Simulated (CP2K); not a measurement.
# C2H4GeO (SMILES OC#[C][GeH3]) at PM6, part 2 of 2

CP2K 2026.2. The steps go on from the part before.

## Step 3: The doublet cation, same level

run.inp reads:

```
&GLOBAL
 PROJECT_NAME run
 RUN_TYPE ENERGY_FORCE
 PRINT_LEVEL MEDIUM
&END
&FORCE_EVAL
 METHOD Quickstep
 &DFT
  CHARGE 1
  MULTIPLICITY 2
  SPIN_POLARIZED T
  # Quickstep
  &QS
   METHOD PM6
   EPS_DEFAULT 1.0E-10
   &SE
    &COULOMB
     CUTOFF [angstrom] 50
     RC_RANGE [angstrom] 0
    &END
    &EXCHANGE
     CUTOFF [angstrom] 50
     RC_RANGE [angstrom] 0
    &END
   &END
  &END
  # no periodic images
  &POISSON
   PERIODIC NONE
   POISSON_SOLVER ANALYTIC
  &END
  &SCF
   SCF_GUESS ATOMIC
   EPS_SCF 1.0E-06
   MAX_SCF 100
   &DIAGONALIZATION
    ALGORITHM STANDARD
   &END
   &MIXING
    METHOD DIRECT_P_MIXING
    ALPHA 0.4
   &END
  &END
  &PRINT
   &MOMENTS
    PERIODIC F
    REFERENCE COM
    MAX_MOMENT 1
   &END
   &MO ON
    ENERGIES T
    OCCUPATION_NUMBERS T
    NDIGITS 6
    &EACH
     QS_SCF 0
    &END
    ADD_LAST NUMERIC
   &END
   &HIRSHFELD OFF
   &END
  &END
 &END
 &SUBSYS
  # box in angstrom
  &CELL
   ABC 21.1 19.8 18.2
   PERIODIC NONE
  &END
  &COORD
   O     13.039450    10.947255     9.591415
   C     11.820370    10.489875     9.560485
   C     10.708790    10.026255     9.495125
   Ge     8.993380     9.258575     9.415495
   H     13.083790    11.806835    10.025985
   H      8.016210    10.227165     9.993855
   H      8.637660     8.975085     7.995605
   H      8.973780     7.993165    10.204395
  &END
 &END
 &PRINT
  &FORCES ON
  &END
 &END
&END
```

The run is started by

```console
$ OMP_NUM_THREADS=1 cp2k.psmp -i run.inp -o run.out
```

Output:

```text
CP2K| version string:                                       CP2K version 2026.2
 CP2K| Input file name                                                   run.inp

 GLOBAL| Basis set file name                                           BASIS_SET
 GLOBAL| Potential file name                                           POTENTIAL
 GLOBAL| Coordinate file name                                      __STD_INPUT__
 GLOBAL| Method name                                                        CP2K
 GLOBAL| Project name                                                        run
 GLOBAL| Run type                                                   ENERGY_FORCE
 GLOBAL| FFT library                                                       FFTW3
 GLOBAL| Diagonalization library                                       ScaLAPACK
 GLOBAL| Global print level                                               MEDIUM
 GLOBAL| Total number of message passing processes                             1
 GLOBAL| Number of threads for this process                                    1
 GLOBAL| CPU model name                                                  UNKNOWN

 CELL| Volume [angstrom^3]:                                          7603.596000
 CELL| Vector a [angstrom]:      21.100     0.000     0.000   |a| =    21.100000
 CELL| Vector b [angstrom]:       0.000    19.800     0.000   |b| =    19.800000
 CELL| Vector c [angstrom]:       0.000     0.000    18.200   |c| =    18.200000
 CELL| Angle (b,c), alpha [degree]:                                    90.000000
 CELL| Angle (a,c), beta  [degree]:                                    90.000000
 CELL| Angle (a,b), gamma [degree]:                                    90.000000
 CELL| Numerically orthorhombic:                                             YES
 CELL| Periodicity                                                          NONE

 GENERATE|  Preliminary Number of Bonds generated:                             0
 GENERATE|  Achieved consistency in connectivity generation.

                                   2008 - 2015

 SEMIEMPIRICAL|                             Coulomb Integral cutoff/taper values
 SEMIEMPIRICAL| Cutoff [a.u.]                                             94.486
 SEMIEMPIRICAL| Taper  [a.u.]                                             94.486
 SEMIEMPIRICAL| Range  [a.u.]                                              0.000

 SEMIEMPIRICAL|                            Exchange Integral cutoff/taper values
 SEMIEMPIRICAL| Cutoff [a.u.]                                             94.486
 SEMIEMPIRICAL| Taper  [a.u.]                                             94.486
 SEMIEMPIRICAL| Range  [a.u.]                                              0.000

 ATOMIC KIND INFORMATION

  1. Atomic kind: O                                     Number of atoms:       1

     Orbital Basis Set                                             Oxygen_STO-6G

       Number of orbital shell sets:                                           2
       Number of orbital shells:                                               2
       Number of primitive Cartesian functions:                               12
       Number of Cartesian basis functions:                                    4
       Number of spherical basis functions:                                    4
       Norm type:                                                              2

     AE Potential information for                                         Oxygen
       Gaussian exponent of the core charge distribution:               3.753049
       Electronic configuration (s p d ...):                       2   4   0   0

  2. Atomic kind: C                                     Number of atoms:       2

     Orbital Basis Set                                             Carbon_STO-6G

       Number of orbital shell sets:                                           2
       Number of orbital shells:                                               2
       Number of primitive Cartesian functions:                               12
       Number of Cartesian basis functions:                                    4
       Number of spherical basis functions:                                    4
       Norm type:                                                              2

     AE Potential information for                                         Carbon
       Gaussian exponent of the core charge distribution:               3.373250
       Electronic configuration (s p d ...):                       2   2   0   0

  3. Atomic kind: Ge                                    Number of atoms:       1

     Orbital Basis Set                                          Germanium_STO-6G

       Number of orbital shell sets:                                           2
       Number of orbital shells:                                               2
       Number of primitive Cartesian functions:                               12
       Number of Cartesian basis functions:                                    4
       Number of spherical basis functions:                                    4
       Norm type:                                                              2

     AE Potential information for                                      Germanium
       Gaussian exponent of the core charge distribution:               1.343725
       Electronic configuration (s p d ...):                       2   2   0   0

  4. Atomic kind: H                                     Number of atoms:       4

     Orbital Basis Set                                           Hydrogen_STO-6G

       Number of orbital shell sets:                                           1
       Number of orbital shells:                                               1
       Number of primitive Cartesian functions:                                6
       Number of Cartesian basis functions:                                    1
       Number of spherical basis functions:                                    1
       Norm type:                                                              2

     AE Potential information for                                       Hydrogen
       Gaussian exponent of the core charge distribution:              12.500000
       Electronic configuration (s p d ...):                       1   0   0   0

 MOLECULE KIND INFORMATION

 All atoms are their own molecule, skipping detailed information

 TOTAL NUMBERS AND MAXIMUM NUMBERS

  Total number of            - Atomic kinds:                                   4
                             - Atoms:                                          8
                             - Shell sets:                                    12
                             - Shells:                                        12
                             - Primitive Cartesian functions:                 72
                             - Cartesian basis functions:                     20
                             - Spherical basis functions:                     20

  Maximum angular momentum of the orbital basis functions:                     1

 MODULE QUICKSTEP: ATOMIC COORDINATES IN ANGSTROM

   Atom Kind Element         X             Y             Z       Z(eff)     Mass
      1    1 O     8     13.039450     10.947255      9.591415   6.0000  15.9994
      2    2 C     6     11.820370     10.489875      9.560485   4.0000  12.0107
      3    2 C     6     10.708790     10.026255      9.495125   4.0000  12.0107
      4    3 Ge   32      8.993380      9.258575      9.415495   4.0000  72.6400
      5    4 H     1     13.083790     11.806835     10.025985   1.0000   1.0079
      6    4 H     1      8.016210     10.227165      9.993855   1.0000   1.0079
      7    4 H     1      8.637660      8.975085      7.995605   1.0000   1.0079
      8    4 H     1      8.973780      7.993165     10.204395   1.0000   1.0079

 SCF PARAMETERS         Density guess:                                    ATOMIC
                        --------------------------------------------------------
                        max_scf:                                             100
                        max_scf_history:                                       0
                        max_diis:                                              4
                        --------------------------------------------------------
                        eps_scf:                                        1.00E-06
                        eps_scf_history:                                0.00E+00
                        eps_diis:                                       1.00E-01
                        eps_eigval:                                     1.00E-05
                        --------------------------------------------------------
                        level_shift [a.u.]:                             0.000000
                        --------------------------------------------------------
                        Mixing method:                           DIRECT_P_MIXING
                        --------------------------------------------------------
                        No outer SCF

 PW_GRID| Information for grid number                                          1
 PW_GRID| Cutoff [a.u.]                                                      1.0
 PW_GRID| spherical cutoff:                                                   NO
 PW_GRID|   Bounds   1             -9       8                Points:          18
 PW_GRID|   Bounds   2             -9       8                Points:          18
 PW_GRID|   Bounds   3             -7       7                Points:          15
 PW_GRID| Volume element (a.u.^3)   10.56         Volume (a.u.^3)     51311.6098
 PW_GRID| Grid span                                                    FULLSPACE

 POISSON| Solver                                                        ANALYTIC
 POISSON| Periodicity                                                       NONE

 Extrapolation method: initial_guess

 Spin 1

 Number of electrons:                                                         11
 Number of occupied orbitals:                                                 11
 Number of molecular orbitals:                                                11

 Spin 2

 Number of electrons:                                                         10
 Number of occupied orbitals:                                                 10
 Number of molecular orbitals:                                                10

 Number of orbital functions:                                                 20
 Number of independent orbital functions:                                     20

 SCF WAVEFUNCTION OPTIMIZATION

  Step     Update method      Time    Convergence         Total energy    Change
  ------------------------------------------------------------------------------
     1 P_Mix/Diag. 0.40E+00    0.0     0.46352013       -18.8051325872 -1.88E+01
     2 P_Mix/Diag. 0.40E+00    0.0     0.27916763       -20.5996679984 -1.79E+00
     3 P_Mix/Diag. 0.40E+00    0.0     0.16701031       -21.8984079034 -1.30E+00
     4 P_Mix/Diag. 0.40E+00    0.0     0.10624698       -22.7647526722 -8.66E-01
     5 P_Mix/Diag. 0.40E+00    0.0     0.08238075       -23.3189112936 -5.54E-01
     6 DIIS/Diag.  0.56E-02    0.0     0.19862289       -23.6654948708 -3.47E-01
     7 P_Mix/Diag. 0.40E+00    0.0     0.01166524       -24.2250444410 -5.60E-01
     8 DIIS/Diag.  0.13E-02    0.0     0.01863138       -24.2252798128 -2.35E-04
     9 DIIS/Diag.  0.23E-02    0.0     0.00713786       -24.2261758114 -8.96E-04
    10 DIIS/Diag.  0.27E-02    0.0     0.00370713       -24.2259159431  2.60E-04
    11 DIIS/Diag.  0.30E-02    0.0     0.00533410       -24.2259419215 -2.60E-05
    12 DIIS/Diag.  0.34E-02    0.0     0.03822090       -24.2257103763  2.32E-04
    13 DIIS/Diag.  0.31E-03    0.0     0.00234475       -24.2265599777 -8.50E-04
    14 DIIS/Diag.  0.28E-03    0.0     0.00191290       -24.2265684239 -8.45E-06
    15 DIIS/Diag.  0.16E-03    0.0     0.00115036       -24.2265716226 -3.20E-06
    16 DIIS/Diag.  0.10E-03    0.0     0.00099184       -24.2265730048 -1.38E-06
    17 DIIS/Diag.  0.50E-04    0.0     0.00042264       -24.2265736803 -6.76E-07
    18 DIIS/Diag.  0.29E-04    0.0     0.00056793       -24.2265738346 -1.54E-07
    19 DIIS/Diag.  0.92E-05    0.0     0.00012364       -24.2265739401 -1.05E-07
    20 DIIS/Diag.  0.80E-05    0.0     0.00006031       -24.2265739496 -9.56E-09
    21 DIIS/Diag.  0.69E-05    0.0     0.00006484       -24.2265739548 -5.13E-09
    22 DIIS/Diag.  0.46E-05    0.0     0.00004155       -24.2265739585 -3.78E-09
    23 DIIS/Diag.  0.25E-05    0.0     0.00002255       -24.2265739600 -1.43E-09
    24 DIIS/Diag.  0.20E-05    0.0     0.00001848       -24.2265739605 -4.80E-10
    25 DIIS/Diag.  0.12E-05    0.0     0.00000570       -24.2265739607 -2.17E-10
    26 DIIS/Diag.  0.91E-06    0.0     0.00000551       -24.2265739607 -5.01E-11
    27 DIIS/Diag.  0.60E-06    0.0     0.00000660       -24.2265739608 -3.39E-11
    28 DIIS/Diag.  0.31E-06    0.0     0.00000164       -24.2265739608 -1.58E-11
    29 DIIS/Diag.  0.29E-06    0.0     0.00000147       -24.2265739608 -3.13E-12
    30 DIIS/Diag.  0.26E-06    0.0     0.00000155       -24.2265739608 -2.00E-12
    31 DIIS/Diag.  0.24E-06    0.0     0.00000160       -24.2265739608 -1.27E-12
    32 DIIS/Diag.  0.22E-06    0.0     0.00000047       -24.2265739608  5.01E-13

  *** SCF run converged in    32 steps ***

  Core-core repulsion energy [eV]:                           1117.78459255690336
  Core Hamiltonian energy [eV]:                             -1036.72497676139619
  Two-electron integral energy [eV]:                        -1480.59643874317271
  Electronic energy [eV]:                                   -1777.02319613298232

  Total energy [eV]:                                         -659.23860357607896

  Atomic reference energy [eV]:                               669.51302639465973
  Heat of formation [kcal/mol]:                               236.93383762526074

 MO| ALPHA EIGENVALUES AND OCCUPATION NUMBERS
 MO|
 MO|  Index      Eigenvalue [a.u.]        Eigenvalue [eV]             Occupation
 MO|      1              -1.480479             -40.285879               1.000000
 MO|      2              -1.238278             -33.695265               1.000000
 MO|      3              -1.020338             -27.764799               1.000000
 MO|      4              -0.924136             -25.147028               1.000000
 MO|      5              -0.846437             -23.032718               1.000000
 MO|      6              -0.818061             -22.260574               1.000000
 MO|      7              -0.709952             -19.318786               1.000000
 MO|      8              -0.660291             -17.967433               1.000000
 MO|      9              -0.655649             -17.841125               1.000000
 MO|     10              -0.593555             -16.151445               1.000000
 MO|     11              -0.593075             -16.138382               1.000000
 MO| Sum:                                                              11.000000
 MO| E(Fermi):           -0.593075 a.u.        -16.138382 eV

 MO| BETA EIGENVALUES AND OCCUPATION NUMBERS
 MO|
 MO|  Index      Eigenvalue [a.u.]        Eigenvalue [eV]             Occupation
 MO|      1              -1.425970             -38.802611               1.000000
 MO|      2              -1.224492             -33.320134               1.000000
 MO|      3              -1.005723             -27.367113               1.000000
 MO|      4              -0.916850             -24.948762               1.000000
 MO|      5              -0.825015             -22.449798               1.000000
 MO|      6              -0.745323             -20.281273               1.000000
 MO|      7              -0.700095             -19.050542               1.000000
 MO|      8              -0.650141             -17.691231               1.000000
 MO|      9              -0.606610             -16.506702               1.000000
 MO|     10              -0.590396             -16.065482               1.000000
 MO| Sum:                                                              10.000000
 MO| E(Fermi):           -0.590396 a.u.        -16.065482 eV

 POPULATION ANALYSIS

 # Atom  Element  Kind  Atomic population (alpha,beta)   Net charge  Spin moment
      1     O        1           3.202418     2.778083     0.019500     0.424335
      2     C        2           1.964825     1.959000     0.076175     0.005825
      3     C        2           2.244519     1.668431     0.087049     0.576088
      4     Ge       3           1.911288     1.951564     0.137149    -0.040276
      5     H        4           0.313156     0.345290     0.341554    -0.032134
      6     H        4           0.449582     0.447280     0.103138     0.002302
      7     H        4           0.456243     0.426736     0.117022     0.029507
      8     H        4           0.457969     0.423617     0.118414     0.034352
 # Total charge and spin        11.000000    10.000000     1.000000

 SE_DIPOLE| Dipole type                                             non-periodic
 SE_DIPOLE| Moment [a.u.]          -1.83039792      -1.33972618      -0.38236105
 SE_DIPOLE| Moment [Debye]         -4.65240700      -3.40524397      -0.97186475
 SE_DIPOLE| Derivative [a.u.]       0.00000000       0.00000000       0.00000000

 ENERGY| Total FORCE_EVAL ( QS ) energy [hartree]            -24.226573960782382

 FORCES| Atomic forces [hartree/bohr]
 FORCES|   Atom     x               y               z               |f|
 FORCES|      1 -3.06464016E-02 -5.01819328E-02 -2.04026488E-02   6.22390262E-02
 FORCES|      2  1.15495232E-01  5.28528880E-02  7.56843740E-03   1.27239371E-01
 FORCES|      3 -8.75506097E-02 -4.04214687E-02 -5.40183661E-03   9.65825254E-02
 FORCES|      4 -2.99394447E-04  3.65219971E-03  8.54776498E-04   3.76282376E-03
 FORCES|      5  1.64730181E-03  3.63324370E-02  1.84303687E-02   4.07730066E-02
 FORCES|      6 -5.92397003E-03  1.28228110E-02  6.70229880E-03   1.56345358E-02
 FORCES|      7  1.59043274E-03 -1.91410804E-03 -1.67242162E-02   1.69083617E-02
 FORCES|      8  5.68740939E-03 -1.31428261E-02  8.97282025E-03   1.68994677E-02
 FORCES| Sum     2.77555756E-16 -4.99600361E-16  6.24500451E-17
 FORCES| Total atomic force                                       5.74924105E-16

 MEMORY| Estimated peak process memory [MiB]                                 138

 -------------------------------------------------------------------------------
 ----                             MULTIGRID INFO                            ----
 -------------------------------------------------------------------------------
 total grid count     :          1806              cutoff [a.u.]            1.00

 -------------------------------------------------------------------------------
 -                                                                             -
 -                                T I M I N G                                  -
 -                                                                             -
 -------------------------------------------------------------------------------
 SUBROUTINE                       CALLS  ASD         SELF TIME        TOTAL TIME
                                MAXIMUM       AVERAGE  MAXIMUM  AVERAGE  MAXIMUM
 CP2K                                 1  1.0    0.004    0.004    0.101    0.101
 qs_forces                            1  2.0    0.000    0.000    0.091    0.091
 qs_energies                          1  3.0    0.000    0.000    0.088    0.088
 scf_env_do_scf                       1  4.0    0.000    0.000    0.086    0.086
 scf_env_do_scf_inner_loop           32  5.0    0.002    0.002    0.086    0.086
 qs_scf_new_mos                      32  6.0    0.000    0.000    0.059    0.059
 calculate_dm_sparse                 64  7.0    0.000    0.000    0.035    0.035
 cp_dbcsr_plus_fm_fm_t               64  8.0    0.001    0.001    0.035    0.035
 dbcsr_multiply_generic              64  9.0    0.002    0.002    0.028    0.028
 rebuild_ks_matrix                   33  6.9    0.000    0.000    0.022    0.022
 build_se_fock_matrix                33  7.9    0.000    0.000    0.021    0.021
 qs_ks_update_qs_env                 32  6.0    0.000    0.000    0.021    0.021
 build_fock_matrix_coulomb           33  8.9    0.004    0.004    0.017    0.017
 make_m2s                           128 10.0    0.001    0.001    0.011    0.011
 copy_dbcsr_to_fm                    64  7.0    0.001    0.001    0.009    0.009
 -------------------------------------------------------------------------------

 -------------------------------------------------------------------------------
```

Wall time 0.48 s (1 thread of Arm Neoverse N1, shared host); peak memory 0.14 GiB.

## Step 4: Results

What follows sums up all 2 parts.

At PM6:

| quantity | value |
| --- | --- |
| singlet C2H4GeO: total energy | -24.56740 Eh |
| singlet C2H4GeO: dipole moment | 1.69 D |
| singlet C2H4GeO: heat of formation at this unrelaxed shape | 23.1 kcal/mol |
| singlet C2H4GeO: largest force on an atom | 1.279 eV/Å |
| doublet cation: total energy | -24.22657 Eh |
| doublet cation: HOMO energy (highest over α and β) | -16.07 eV |
| doublet cation: heat of formation at this unrelaxed shape | 236.9 kcal/mol |
| doublet cation: largest force on an atom | 6.543 eV/Å |
| vertical ionisation energy (to the doublet cation) | 9.274 eV |

What this shows: The vertical ionisation energy comes to 9.27 eV (214 kcal/mol). The largest force (singlet C2H4GeO) is 1.28 eV/Å: the shape isn't a stationary point for this species at this level.
